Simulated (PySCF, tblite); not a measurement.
# C5H14BBrN2: geometry, infrared bands and NMR shifts

Aim: predict the infrared bands and NMR shifts of C5H14BBrN2 (`CCC[C@@H](C)NB(N)Br`).

Programs: tblite 0.8.0 and PySCF 2.14.0, with density-fitted response routines of our own. Each step states its level of theory. These are calculated values for one molecule in the gas phase, unless marked as measured. Atoms are numbered from 0 throughout.

## 1. Starting geometry

23 atoms, charge 0, multiplicity 1; geometry from: force field or distance geometry start.

Bonds of the start (Å): C0–C1 1.54, C1–C2 1.54, C2–C3 1.55, C3–C4 1.55, C3–N5 1.48, N5–B6 1.53, B6–N7 1.52, B6–Br8 2.00, C0–H9 1.11, C0–H10 1.11, C0–H11 1.10, C1–H12 1.09, C1–H13 1.11, C2–H14 1.10, C2–H15 1.10, C3–H16 1.10, C4–H17 1.11, C4–H18 1.11, C4–H19 1.11, N5–H20 1.05, N7–H21 1.04, N7–H22 1.04.

## 2. Relaxing the molecule with GFN2-xTB

What the job is given:

```
{"job": {"kind": "relax", "xc": "GFN2-xTB", "basis": "xTB"}, "charge": 0, "multiplicity": 1}
C      3.173500     0.763600     0.411700
C      1.660700     0.838600     0.127700
C      1.073100    -0.575300    -0.000300
C     -0.443200    -0.512100    -0.327700
C     -0.967600    -1.939800    -0.604700
N     -1.165300     0.098100     0.809800
B     -2.548300     0.613700     0.403200
N     -2.684600     1.850300    -0.469600
Br    -4.187800    -0.259900     1.154000
H      3.354900     0.213400     1.361400
H      3.568400     1.793200     0.510700
H      3.684900     0.254300    -0.422800
H      1.492900     1.411100    -0.788900
H      1.178600     1.374400     0.972200
H      1.224400    -1.133500     0.939600
H      1.589200    -1.102700    -0.813800
H     -0.565800     0.091600    -1.242500
H     -2.046300    -1.912300    -0.873100
H     -0.421100    -2.374700    -1.467900
H     -0.825200    -2.596300     0.277600
H     -1.279700    -0.597200     1.583500
H     -1.734300     2.186900    -0.716800
H     -3.136200     1.541700    -1.349900
```

Launch:

```sh
> OMP_NUM_THREADS=1 python probes_run.py task.json out
```

The driver reads the jobs from task.json and runs them one after another.

Standard output:

```text
step      E/eV     max force
  0    -790.94449    3.147
  1    -791.33520    2.299
  2    -791.63698    1.715
  3    -791.69855    0.765
  4    -791.74649    0.623
  5    -791.77288    0.641
  6    -791.81794    0.766
  7    -791.85384    0.759
  8    -791.88880    0.614
  9    -791.91270    0.376
 10    -791.93473    0.529
 11    -791.95543    0.498
 12    -791.95049    1.216
 13    -791.97921    0.300
 14    -791.99130    0.345
 15    -792.03211    0.608
 16    -792.05264    0.627
 17    -792.07745    0.374
 18    -792.09481    0.285
 19    -792.10577    0.305
 20    -792.11819    0.296
 21    -792.12816    0.252
 22    -792.13928    0.278
 23    -792.14811    0.301
 24    -792.16055    0.255
 25    -792.17134    0.361
 26    -792.18187    0.543
 27    -792.19044    0.424
 28    -792.20345    0.321
 29    -792.21458    0.326
 30    -792.22523    0.259
 31    -792.25061    0.319
 32    -792.26855    0.340
 33    -792.27238    0.904
 34    -792.28800    0.310
 35    -792.29452    0.156
 36    -792.30042    0.153
 37    -792.30612    0.118
 38    -792.30892    0.151
 39    -792.31185    0.112
 40    -792.31484    0.125
 41    -792.31809    0.132
 42    -792.32084    0.116
 43    -792.32318    0.096
 44    -792.32557    0.106
 45    -792.32842    0.097
 46    -792.33146    0.113
 47    -792.33410    0.101
 48    -792.33595    0.076
 49    -792.33723    0.078
 50    -792.33843    0.074
 51    -792.33984    0.083
 52    -792.34127    0.080
 53    -792.34236    0.063
 54    -792.34317    0.057
 55    -792.34400    0.069
 56    -792.34515    0.092
 57    -792.34651    0.078
 58    -792.34776    0.097
 59    -792.34877    0.092
 60    -792.35004    0.100
 61    -792.35175    0.135
 62    -792.35376    0.118
 63    -792.35535    0.077
 64    -792.35647    0.074
 65    -792.35740    0.068
 66    -792.35849    0.082
 67    -792.35967    0.075
 68    -792.36067    0.068
 69    -792.36128    0.054
 70    -792.36184    0.056
 71    -792.36244    0.051
 72    -792.36314    0.063
 73    -792.36387    0.068
 74    -792.36456    0.071
 75    -792.36513    0.060
 76    -792.36563    0.055
 77    -792.36614    0.053
 78    -792.36672    0.055
 79    -792.36733    0.061
 80    -792.36788    0.055
 81    -792.36836    0.042
 82    -792.36879    0.046
 83    -792.36916    0.044
 84    -792.36944    0.038
 85    -792.36970    0.033
 86    -792.37005    0.049
 87    -792.37061    0.070
 88    -792.37139    0.070
 89    -792.37216    0.054
 90    -792.37266    0.048
 91    -792.37300    0.039
 92    -792.37332    0.035
 93    -792.37362    0.031
 94    -792.37384    0.033
 95    -792.37400    0.034
 96    -792.37414    0.030
 97    -792.37428    0.019
 98    -792.37439    0.017
 99    -792.37448    0.023
100    -792.37457    0.025
101    -792.37468    0.022
102    -792.37479    0.024
103    -792.37489    0.024
104    -792.37496    0.019
105    -792.37505    0.025
106    -792.37514    0.027
107    -792.37523    0.024
108    -792.37530    0.023
109    -792.37538    0.024
110    -792.37545    0.023
111    -792.37552    0.017
112    -792.37556    0.013
113    -792.37559    0.010
114    -792.37561    0.009
```

Along the way: (not every step is listed)

```
step  energy from step 0 (eV)  largest force (eV/Å)
   0                   0.0000                3.1470
   1                  -0.3907                2.2988
   2                  -0.6925                1.7148
   3                  -0.7541                0.7649
   4                  -0.8020                0.6226
   5                  -0.8284                0.6411
   6                  -0.8735                0.7660
   7                  -0.9094                0.7591
   8                  -0.9443                0.6136
  18                  -1.1503                0.2846
  28                  -1.2590                0.3207
  38                  -1.3644                0.1511
  48                  -1.3915                0.0757
  58                  -1.4033                0.0965
  68                  -1.4162                0.0685
  78                  -1.4222                0.0554
  88                  -1.4269                0.0703
  98                  -1.4299                0.0169
 108                  -1.4308                0.0232
 109                  -1.4309                0.0242
 110                  -1.4310                0.0226
 111                  -1.4310                0.0175
 112                  -1.4311                0.0125
 113                  -1.4311                0.0102
 114                  -1.4311                0.0095
```

Distances of close pairs at the start and the end, largest changes first:

```
  bond  before (Å)  after (Å)  change (Å)
 N5–B6       1.531      1.396      -0.135
 B6–N7       1.520      1.398      -0.122
B6–Br8       2.004      1.916      -0.088
N5–H20       1.046      1.011      -0.036
N7–H21       1.038      1.003      -0.035
N7–H22       1.036      1.005      -0.032
 C3–N5       1.479      1.449      -0.030
 C0–H9       1.112      1.088      -0.025
```

The next job starts from the end point, and lists it.

## 3. Harmonic vibrations with GFN2-xTB

What the job is given:

```
{"job": {"kind": "ir", "xc": "GFN2-xTB", "basis": "xTB"}, "charge": 0, "multiplicity": 1}
C      2.934087     0.885144     0.639356
C      1.484590     0.813140     0.175550
C      1.035652    -0.628092    -0.055037
C     -0.432707    -0.721392    -0.491858
C     -0.807771    -2.165897    -0.834571
N     -1.305133    -0.208920     0.545290
B     -2.254982     0.812157     0.483904
N     -2.557202     1.569092    -0.651717
Br    -3.218868     1.206634     2.092251
H      3.062016     0.355835     1.581104
H      3.238111     1.919170     0.783379
H      3.593574     0.433239    -0.098727
H      1.371593     1.377483    -0.753340
H      0.838889     1.277286     0.923874
H      1.170478    -1.201158     0.866094
H      1.661191    -1.083723    -0.825237
H     -0.574254    -0.098838    -1.381839
H     -1.853198    -2.221299    -1.129770
H     -0.192818    -2.533326    -1.651996
H     -0.657604    -2.809373     0.029965
H     -1.180642    -0.703423     1.417748
H     -2.116165     1.450369    -1.545203
H     -3.243591     2.302876    -0.645706
```

Standard output:

```text
mode    cm-1     km/mol
  1      17.1      1.89
  2      39.1      2.44
  3      69.1      0.15
  4     111.0      0.77
  5     135.8      4.38
  6     166.0      0.28
  7     210.2      0.40
  8     232.0      0.06
  9     244.1      0.17
 10     299.6      1.04
 11     321.7      1.38
 12     376.3      5.49
 13     412.5     20.88
 14     439.7      0.27
 15     458.0     31.29
 16     462.1    140.92
 17     490.8      1.71
 18     599.6    123.86
 19     612.5      0.81
 20     781.8      4.23
 21     845.9     19.83
 22     893.5     23.30
 23     902.6      2.49
 24     944.1     22.76
 25     981.1     13.14
 26    1012.8      0.07
 27    1066.2      2.19
 28    1092.2      9.66
 29    1106.0      1.68
 30    1131.2     11.80
 31    1156.9      4.41
 32    1192.7    127.57
 33    1229.9      9.61
 34    1268.7      1.42
 35    1276.0      4.75
 36    1298.9      1.07
 37    1320.0      2.63
 38    1366.4      3.00
 39    1386.2     65.86
 40    1405.4      7.08
 41    1417.6      1.01
 42    1465.3    406.83
 43    1485.5      5.40
 44    1493.3      6.55
 45    1497.4      2.08
 46    1498.3      0.22
 47    1504.0      3.40
 48    1506.3      1.40
 49    1535.8    304.87
 50    2934.0     28.39
 51    2959.8      2.52
 52    2971.7     82.74
 53    2979.5     11.20
 54    2987.6     56.09
 55    3029.9     18.33
 56    3030.0     62.34
 57    3034.1     53.37
 58    3036.2     41.80
 59    3040.4     29.02
 60    3041.3     33.16
 61    3436.9     18.74
 62    3519.0      9.90
 63    3555.1      4.69
```

The strongest bands and the atoms that carry them (share of the mass-weighted mode):

```
cm⁻¹  km/mol                                 atoms
 462   140.9                     H21 46 %, N7 19 %
 600   123.9                     H20 69 %, N5 20 %
1193   127.6   N5 22 %, C3 19 %, H16 14 %, B6 12 %
1386    65.9           H20 37 %, B6 23 %, H16 20 %
1465   406.8            B6 35 %, N5 31 %, H22 10 %
1536   304.9  H21 34 %, H22 34 %, N7 18 %, B6 11 %
2972    82.7          H12 41 %, H14 37 %, H13 11 %
3030    62.3           H11 62 %, H9 14 %, H19 11 %
```

## 4. Nuclear shieldings: PBE0/pcSseg-1

Same as in step 3 but for these lines:

```diff
@@ -1,2 +1,2 @@
-{"job": {"kind": "ir", "xc": "GFN2-xTB", "basis": "xTB"}, "charge": 0, "multiplicity": 1}
+{"job": {"kind": "nmr", "xc": "PBE0", "basis": "pcSseg-1"}, "charge": 0, "multiplicity": 1}
 C      2.934087     0.885144     0.639356
```

With the program's defaults for keys left out, this is: GIAO PBE0/pcSseg-1 NMR shielding, non-relativistic, gas phase.

Standard output:

```text
coarse grid: 83264 points
cycle   1  E = -2906.5081326799  dE = -2.718e-01  |g| = 8.728e-01  |ddm| = 4.167e+00
cycle   2  E = -2906.4957400445  dE =  1.239e-02  |g| = 7.130e-01  |ddm| = 9.289e-01
cycle   3  E = -2906.5869923944  dE = -9.125e-02  |g| = 1.715e-01  |ddm| = 5.948e-01
cycle   4  E = -2906.5932651068  dE = -6.273e-03  |g| = 3.536e-02  |ddm| = 1.493e-01
cycle   5  E = -2906.5935164779  dE = -2.514e-04  |g| = 1.072e-02  |ddm| = 3.269e-02
cycle   6  E = -2906.5935411785  dE = -2.470e-05  |g| = 1.753e-03  |ddm| = 8.656e-03
cycle   7  E = -2906.5935416239  dE = -4.454e-07  |g| = 1.004e-03  |ddm| = 1.819e-03
final grid: 177520 points
cycle   8  E = -2906.5935975443  dE =  1.443e-07  |g| = 1.494e-03  |ddm| = 3.032e-03
cycle   9  E = -2906.5935968615  dE =  6.828e-07  |g| = 2.337e-03  |ddm| = 2.615e-03
cycle  10  E = -2906.5935980227  dE = -1.161e-06  |g| = 8.885e-05  |ddm| = 1.590e-03
cycle  11  E = -2906.5935980246  dE = -1.841e-09  |g| = 9.149e-06  |ddm| = 6.950e-05
cycle  12  E = -2906.5935980246  dE = -1.728e-11  |g| = 4.012e-06  |ddm| = 1.159e-05
converged SCF energy = -2906.5935980246

GIAO shielding tensors (ppm)
atom      isotropic    diamagn.    paramagn.     s11        s22        s33       span
  0 C      170.076     244.955     -74.879    159.105    163.023    188.100     28.996
  1 C      161.559     248.351     -86.792    148.279    165.023    171.374     23.095
  2 C      139.976     251.840    -111.864    120.398    132.351    167.179     46.781
  3 C      133.612     243.937    -110.325    113.742    139.937    147.156     33.414
  4 C      158.681     246.545     -87.865    136.884    152.097    187.061     50.177
  5 N      154.930     324.542    -169.612    115.717    156.541    192.533     76.817
  6 B       76.077     194.194    -118.118     51.306     80.796     96.128     44.821
  7 N      200.601     316.960    -116.358    155.588    205.378    240.838     85.249
  8 Br    2595.481    3125.259    -529.777   2386.296   2460.406   2939.742    553.445
  9 H       30.846      29.156       1.690     26.440     29.202     36.898     10.457
 10 H       30.401      27.663       2.737     25.496     27.751     37.955     12.458
 11 H       30.764      28.709       2.055     26.266     28.800     37.227     10.961
 12 H       30.603      33.481      -2.879     25.363     31.225     35.219      9.856
 13 H       29.780      33.595      -3.815     23.542     30.640     35.156     11.614
 14 H       30.873      34.915      -4.042     27.450     31.465     33.705      6.255
 15 H       30.310      34.413      -4.103     25.426     30.761     34.743      9.317
 16 H       29.134      35.601      -6.466     26.415     29.752     31.236      4.821
 17 H       30.266      29.470       0.796     25.744     28.825     36.229     10.484
 18 H       30.565      30.087       0.479     25.969     27.984     37.743     11.774
 19 H       30.737      30.485       0.252     27.888     28.708     35.615      7.727
 20 H       29.642      35.407      -5.765     21.993     32.656     34.276     12.282
 21 H       29.388      33.763      -4.375     21.780     28.297     38.086     16.306
 22 H       28.984      29.074      -0.089     21.642     27.534     37.778     16.136
```

Run time: 2 min. Hardware: 1 thread of Arm Neoverse N1, shared host; peak memory 1.2 GiB.

The references, computed at this level on geometries of the same kind, shield at (ppm): 1H TMS 31.72, 13C TMS 186.9, 15N NH3 267.7, 11B BF3·OEt2 100.1, 79Br HBr 2622. Their shielding less the atom's gives the shift. The references are single molecules in the gas phase, so shifts against H2O, NH3, PH3, H3PO4 or CFCl3 are not on the usual liquid scales and can be off by tens of ppm. Atoms listed in one row are averaged.

```
        atoms                            environment  σ (ppm)  δ (ppm)  δ scaled to CDCl3
           C3                     sp3 CH bonded to N    133.6     53.3               50.1
           C2                                sp3 CH2    140.0     46.9               43.9
           C4                          methyl carbon    158.7     28.2               25.7
           C1                                sp3 CH2    161.6     25.4               22.8
           C0                          methyl carbon    170.1     16.8               14.5
          H16      hydrogen on an sp3 CH bonded to N    29.13     2.58               2.54
     H21, H22     hydrogen on a nitrogen bonded to B    29.19     2.53                  –
          H20  hydrogen on a nitrogen bonded to C, B    29.64     2.08                  –
          H13                 hydrogen on an sp3 CH2    29.78     1.94               1.93
          H15                 hydrogen on an sp3 CH2    30.31     1.41               1.43
H17, H18, H19            hydrogen on a methyl carbon    30.52     1.19               1.23
          H12                 hydrogen on an sp3 CH2    30.60     1.11               1.16
 H9, H10, H11            hydrogen on a methyl carbon    30.67     1.05               1.09
          H14                 hydrogen on an sp3 CH2    30.87     0.84               0.90
           N5             nitrogen bonded to C, B, H    154.9    112.8                  –
           N7              nitrogen bonded to B, 2 H    200.6     67.1                  –
           B6                boron bonded to Br, 2 N     76.1     24.0                  –
          Br8                    bromine bonded to B     2595       27                  –
```

The scaled column applies a straight-line fit of computed shieldings to shifts measured in CDCl3, with any fitted terms for Cl, Br or S neighbours (root-mean-square error 0.16 ppm for H, 1.9 ppm for C).

The run also stored atomic charges by several schemes (e):

```
atoms  Mulliken    IAO  Hirshfeld  ESP fit
   C0     -0.25  -0.42      -0.12    -0.43
   C1     -0.28  -0.25      -0.07     0.33
   C2     -0.19  -0.26      -0.07    -0.50
   C3     -0.16   0.02       0.03     0.66
   C4     -0.17  -0.42      -0.12    -0.66
   N5     -0.49  -0.43      -0.19    -0.53
   B6      0.56   0.19       0.15     0.26
   N7     -0.47  -0.59      -0.27    -0.86
  Br8     -0.35  -0.12      -0.13    -0.18
```

Mayer bond orders: C0–C1 1.07, C1–C2 1.03, C2–C3 1.01, C3–C4 1.05, C3–N5 0.92, N5–B6 1.20, B6–N7 1.25, B6–Br8 0.92.

## 5. Outcome

```
                                                              quantity                                                     value
                             strongest single infrared mode (GFN2-xTB)                                     1465 cm⁻¹, 407 km/mol
                                          zero-point energy (GFN2-xTB)                                            123.4 kcal/mol
                                13C shifts against TMS (PBE0/pcSseg-1)                          53.3, 46.9, 28.2, 25.4, 16.8 ppm
1H shifts against TMS (PBE0/pcSseg-1, means over atoms taken as alike)  2.58, 2.53, 2.08, 1.94, 1.41, 1.19, 1.11, 1.05, 0.84 ppm
                                15N shifts against NH3 (PBE0/pcSseg-1)                                           112.8, 67.1 ppm
                           11B shifts against BF3·OEt2 (PBE0/pcSseg-1)                                                  24.0 ppm
                               79Br shifts against HBr (PBE0/pcSseg-1)                                                    27 ppm
```

In words: Relaxing lowered the energy by 1.431 eV in 114 steps; the close pair that moved most is N5–B6, from 1.531 to 1.396 Å. No mode is imaginary among the 63: a minimum at this level. The strongest single mode, at 1465 cm⁻¹, is carried by B6, N5, H22. GFN2-xTB is a fitted tight-binding method: band positions and strengths are rough. Its intensities can rank the bands wrongly. At PBE0/pcSseg-1: The widest tensor belongs to Br8: span 553 ppm, with a paramagnetic part of -530 ppm. Spin-orbit coupling is left out, which matters for shieldings and couplings at and beside the heavy atoms.
